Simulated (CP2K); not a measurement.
**SnS (SMILES [S][Sn]) at PM3**

Aim: the vertical singlet–triplet gap of SnS at PM3, from 2 runs. 

The calculation is run with CP2K 2026.2.

3 further runs of the same task are left out: 1 that didn't finish, 2 set aside as unsound or not needed.

## (1) The molecule

SnS has 2 atoms, charge 0, and is taken as a singlet. SMILES: `[S][Sn]`. The bond length is the measured one.

Bond lengths: S1–Sn2 2.209 Å.

## (2) Energy and gradient at PM3

molecule.xyz reads:

```xyz
2

S      0.000000     0.000000     0.000000
Sn     0.000000     0.000000     2.209026
```

job.inp reads:

```
&GLOBAL
 PROJECT job
 RUN_TYPE ENERGY_FORCE
 PRINT_LEVEL MEDIUM
&END GLOBAL

&FORCE_EVAL
 METHOD QS
 &DFT
  ! Quickstep
  &QS
   METHOD PM3
   EPS_DEFAULT 1.0E-10
   &SE
    &COULOMB
     CUTOFF [angstrom] 50
     RC_RANGE [angstrom] 0
    &END COULOMB
    &EXCHANGE
     CUTOFF [angstrom] 50
     RC_RANGE [angstrom] 0
    &END EXCHANGE
   &END SE
  &END QS
  &POISSON
   PERIODIC NONE
   POISSON_SOLVER ANALYTIC
  &END POISSON
  &SCF
   SCF_GUESS ATOMIC
   EPS_SCF 1.0E-06
   MAX_SCF 100
   ADDED_MOS 4
   &DIAGONALIZATION
    ALGORITHM STANDARD
   &END DIAGONALIZATION
   &MIXING
    METHOD DIRECT_P_MIXING
    ALPHA 0.4
   &END MIXING
  &END SCF
  &PRINT
   &MOMENTS
    PERIODIC F
    REFERENCE COM
    MAX_MOMENT 1
   &END MOMENTS
   &MO ON
    ENERGIES T
    OCCUPATION_NUMBERS T
    NDIGITS 6
    &EACH
     QS_SCF 0
    &END EACH
    ADD_LAST NUMERIC
   &END MO
   &HIRSHFELD OFF
   &END HIRSHFELD
  &END PRINT
 &END DFT
 ! structure
 &SUBSYS
  ! vacuum box
  &CELL
   ABC 10 10 12.2
   PERIODIC NONE
  &END CELL
  &TOPOLOGY
   COORD_FILE_NAME molecule.xyz
   COORD_FILE_FORMAT XYZ
   &CENTER_COORDINATES
   &END CENTER_COORDINATES
  &END TOPOLOGY
 &END SUBSYS
 &PRINT
  &FORCES ON
  &END FORCES
 &END PRINT
&END FORCE_EVAL
```

Run with:

```console
$ OMP_NUM_THREADS=1 cp2k.psmp job.inp > job.out
```

The log of the run:

```text
CP2K| version string:                                       CP2K version 2026.2
 CP2K| Input file name                                                   job.inp

 GLOBAL| Basis set file name                                           BASIS_SET
 GLOBAL| Potential file name                                           POTENTIAL
 GLOBAL| Coordinate file name                                       molecule.xyz
 GLOBAL| Method name                                                        CP2K
 GLOBAL| Project name                                                        job
 GLOBAL| Run type                                                   ENERGY_FORCE
 GLOBAL| FFT library                                                       FFTW3
 GLOBAL| Diagonalization library                                       ScaLAPACK
 GLOBAL| Global print level                                               MEDIUM
 GLOBAL| Total number of message passing processes                             1
 GLOBAL| Number of threads for this process                                    1
 GLOBAL| CPU model name                                                  UNKNOWN

 CELL| Volume [angstrom^3]:                                          1220.000000
 CELL| Vector a [angstrom]:      10.000     0.000     0.000   |a| =    10.000000
 CELL| Vector b [angstrom]:       0.000    10.000     0.000   |b| =    10.000000
 CELL| Vector c [angstrom]:       0.000     0.000    12.200   |c| =    12.200000
 CELL| Angle (b,c), alpha [degree]:                                    90.000000
 CELL| Angle (a,c), beta  [degree]:                                    90.000000
 CELL| Angle (a,b), gamma [degree]:                                    90.000000
 CELL| Numerically orthorhombic:                                             YES
 CELL| Periodicity                                                          NONE

 GENERATE|  Preliminary Number of Bonds generated:                             0
 GENERATE|  Achieved consistency in connectivity generation.

                                   2008 - 2015

 SEMIEMPIRICAL|                             Coulomb Integral cutoff/taper values
 SEMIEMPIRICAL| Cutoff [a.u.]                                             94.486
 SEMIEMPIRICAL| Taper  [a.u.]                                             94.486
 SEMIEMPIRICAL| Range  [a.u.]                                              0.000

 SEMIEMPIRICAL|                            Exchange Integral cutoff/taper values
 SEMIEMPIRICAL| Cutoff [a.u.]                                             94.486
 SEMIEMPIRICAL| Taper  [a.u.]                                             94.486
 SEMIEMPIRICAL| Range  [a.u.]                                              0.000

 *** WARNING in qs_environment.F:2210 :: More added MOs requested than     ***
 *** available. The full set of unoccupied MOs will be used. Use           ***
 *** 'ADDED_MOS -1' to always use all available MOs and to get rid of this ***
 *** warning.                                                              ***

 ATOMIC KIND INFORMATION

  1. Atomic kind: S                                     Number of atoms:       1

     Orbital Basis Set                                             Sulfur_STO-6G

       Number of orbital shell sets:                                           2
       Number of orbital shells:                                               2
       Number of primitive Cartesian functions:                               12
       Number of Cartesian basis functions:                                    4
       Number of spherical basis functions:                                    4
       Norm type:                                                              2

     AE Potential information for                                         Sulfur
       Gaussian exponent of the core charge distribution:               1.922338
       Electronic configuration (s p d ...):                       2   4   0   0

  2. Atomic kind: Sn                                    Number of atoms:       1

     Orbital Basis Set                                                Tin_STO-6G

       Number of orbital shell sets:                                           2
       Number of orbital shells:                                               2
       Number of primitive Cartesian functions:                               12
       Number of Cartesian basis functions:                                    4
       Number of spherical basis functions:                                    4
       Norm type:                                                              2

     AE Potential information for                                            Tin
       Gaussian exponent of the core charge distribution:               1.005986
       Electronic configuration (s p d ...):                       2   2   0   0

 MOLECULE KIND INFORMATION

 All atoms are their own molecule, skipping detailed information

 TOTAL NUMBERS AND MAXIMUM NUMBERS

  Total number of            - Atomic kinds:                                   2
                             - Atoms:                                          2
                             - Shell sets:                                     4
                             - Shells:                                         4
                             - Primitive Cartesian functions:                 24
                             - Cartesian basis functions:                      8
                             - Spherical basis functions:                      8

  Maximum angular momentum of the orbital basis functions:                     1

 MODULE QUICKSTEP: ATOMIC COORDINATES IN ANGSTROM

   Atom Kind Element         X             Y             Z       Z(eff)     Mass
      1    1 S    16      5.000000      5.000000      4.995487   6.0000  32.0650
      2    2 Sn   50      5.000000      5.000000      7.204513   4.0000 118.7100

 SCF PARAMETERS         Density guess:                                    ATOMIC
                        --------------------------------------------------------
                        max_scf:                                             100
                        max_scf_history:                                       0
                        max_diis:                                              4
                        --------------------------------------------------------
                        eps_scf:                                        1.00E-06
                        eps_scf_history:                                0.00E+00
                        eps_diis:                                       1.00E-01
                        eps_eigval:                                     1.00E-05
                        --------------------------------------------------------
                        level_shift [a.u.]:                             0.000000
                        added MOs                                         3    0
                        --------------------------------------------------------
                        Mixing method:                           DIRECT_P_MIXING
                        --------------------------------------------------------
                        No outer SCF

 PW_GRID| Information for grid number                                          1
 PW_GRID| Cutoff [a.u.]                                                      1.0
 PW_GRID| spherical cutoff:                                                   NO
 PW_GRID|   Bounds   1             -4       4                Points:           9
 PW_GRID|   Bounds   2             -4       4                Points:           9
 PW_GRID|   Bounds   3             -6       5                Points:          12
 PW_GRID| Volume element (a.u.^3)   8.470         Volume (a.u.^3)      8232.9682
 PW_GRID| Grid span                                                    FULLSPACE

 POISSON| Solver                                                        ANALYTIC
 POISSON| Periodicity                                                       NONE

 Extrapolation method: initial_guess

 Number of electrons:                                                         10
 Number of occupied orbitals:                                                  5
 Number of molecular orbitals:                                                 8

 Number of orbital functions:                                                  8
 Number of independent orbital functions:                                      8

 SCF WAVEFUNCTION OPTIMIZATION

  Step     Update method      Time    Convergence         Total energy    Change
  ------------------------------------------------------------------------------
     1 P_Mix/Diag. 0.40E+00    0.0     0.90351794        -8.7452096171 -8.75E+00
     2 P_Mix/Diag. 0.40E+00    0.0     0.52702825        -9.0795187432 -3.34E-01
     3 P_Mix/Diag. 0.40E+00    0.0     0.31190040        -9.3360700499 -2.57E-01
     4 P_Mix/Diag. 0.40E+00    0.0     0.18555044        -9.5102907102 -1.74E-01
     5 P_Mix/Diag. 0.40E+00    0.0     0.11024183        -9.6221684994 -1.12E-01
     6 P_Mix/Diag. 0.40E+00    0.0     0.06538718        -9.6919580178 -6.98E-02
     7 DIIS/Diag.  0.17E-02    0.0     0.04089130        -9.7348002578 -4.28E-02
     8 DIIS/Diag.  0.55E-03    0.0     0.00356480        -9.8004849491 -6.57E-02
     9 DIIS/Diag.  0.51E-03    0.0     0.00399606        -9.8004841317  8.17E-07
    10 DIIS/Diag.  0.24E-03    0.0     0.00262305        -9.8004859352 -1.80E-06
    11 DIIS/Diag.  0.32E-03    0.0     0.00149245        -9.8004858278  1.07E-07
    12 DIIS/Diag.  0.20E-04    0.0     0.00019108        -9.8004861304 -3.03E-07
    13 DIIS/Diag.  0.34E-06    0.0     0.00000113        -9.8004861342 -3.79E-09
    14 DIIS/Diag.  0.97E-07    0.0     0.00000014        -9.8004861342 -7.51E-13

  *** SCF run converged in    14 steps ***

  Core-core repulsion energy [eV]:                            132.22093180134144
  Core Hamiltonian energy [eV]:                              -415.00110981356084
  Two-electron integral energy [eV]:                           32.19077566860856
  Electronic energy [eV]:                                    -398.90572197925655

  Total energy [eV]:                                         -266.68479017791515

  Atomic reference energy [eV]:                               268.35178287138791
  Heat of formation [kcal/mol]:                                38.44176778898831

 MO| EIGENVALUES AND OCCUPATION NUMBERS
 MO|
 MO|  Index      Eigenvalue [a.u.]        Eigenvalue [eV]             Occupation
 MO|      1              -0.920320             -25.043168               2.000000
 MO|      2              -0.489288             -13.314202               2.000000
 MO|      3              -0.381552             -10.382569               2.000000
 MO|      4              -0.381552             -10.382569               2.000000
 MO|      5              -0.358107              -9.744580               2.000000
 MO|      6              -0.081147              -2.208132               0.000000
 MO|      7              -0.081147              -2.208132               0.000000
 MO|      8              -0.045204              -1.230064               0.000000
 MO| Sum:                                                              10.000000
 MO| E(Fermi):           -0.358107 a.u.         -9.744580 eV
 MO| Band gap:            0.276959 a.u.          7.536447 eV

 POPULATION ANALYSIS

  # Atom   Element   Kind        Atomic population                    Net charge
       1      S         1                 6.466837                     -0.466837
       2      Sn        2                 3.533163                      0.466837
 # Total charge                          10.000000                      0.000000

 SE_DIPOLE| Dipole type                                             non-periodic
 SE_DIPOLE| Moment [a.u.]           0.00000000       0.00000000      -1.22288402
 SE_DIPOLE| Moment [Debye]          0.00000000       0.00000000      -3.10826084
 SE_DIPOLE| Derivative [a.u.]       0.00000000       0.00000000       0.00000000

 ENERGY| Total FORCE_EVAL ( QS ) energy [hartree]             -9.800486134175836

 FORCES| Atomic forces [hartree/bohr]
 FORCES|   Atom     x               y               z               |f|
 FORCES|      1  1.49621677E-18 -6.66302747E-17  1.60905887E-02   1.60905887E-02
 FORCES|      2 -1.49621677E-18  6.66302747E-17 -1.60905887E-02   1.60905887E-02
 FORCES| Sum     0.00000000E+00  0.00000000E+00  0.00000000E+00
 FORCES| Total atomic force                                       0.00000000E+00

 MEMORY| Estimated peak process memory [MiB]                                 138

 -------------------------------------------------------------------------------
 ----                             MULTIGRID INFO                            ----
 -------------------------------------------------------------------------------
 total grid count     :           600              cutoff [a.u.]            1.00

 -------------------------------------------------------------------------------
 -                                                                             -
 -                                T I M I N G                                  -
 -                                                                             -
 -------------------------------------------------------------------------------
 SUBROUTINE                       CALLS  ASD         SELF TIME        TOTAL TIME
                                MAXIMUM       AVERAGE  MAXIMUM  AVERAGE  MAXIMUM
 CP2K                                 1  1.0    0.003    0.003    0.026    0.026
 qs_forces                            1  2.0    0.000    0.000    0.018    0.018
 qs_energies                          1  3.0    0.000    0.000    0.018    0.018
 scf_env_do_scf                       1  4.0    0.000    0.000    0.016    0.016
 scf_env_do_scf_inner_loop           14  5.0    0.001    0.001    0.016    0.016
 qs_scf_new_mos                      14  6.0    0.000    0.000    0.012    0.012
 calculate_dm_sparse                 14  7.0    0.000    0.000    0.008    0.008
 cp_dbcsr_plus_fm_fm_t               14  8.0    0.000    0.000    0.008    0.008
 dbcsr_multiply_generic              14  9.0    0.000    0.000    0.006    0.006
 rebuild_ks_matrix                   15  6.8    0.000    0.000    0.003    0.003
 build_se_fock_matrix                15  7.8    0.000    0.000    0.003    0.003
 qs_ks_update_qs_env                 14  6.0    0.000    0.000    0.003    0.003
 make_m2s                            28 10.0    0.000    0.000    0.003    0.003
 qs_init_subsys                       1  2.0    0.001    0.001    0.003    0.003
 build_fock_matrix_coulomb           15  8.8    0.000    0.000    0.003    0.003
 -------------------------------------------------------------------------------

 -------------------------------------------------------------------------------
```

Wall time 0.26 s (1 thread of Arm Neoverse V1, shared host).

[end of part 1 of 2]
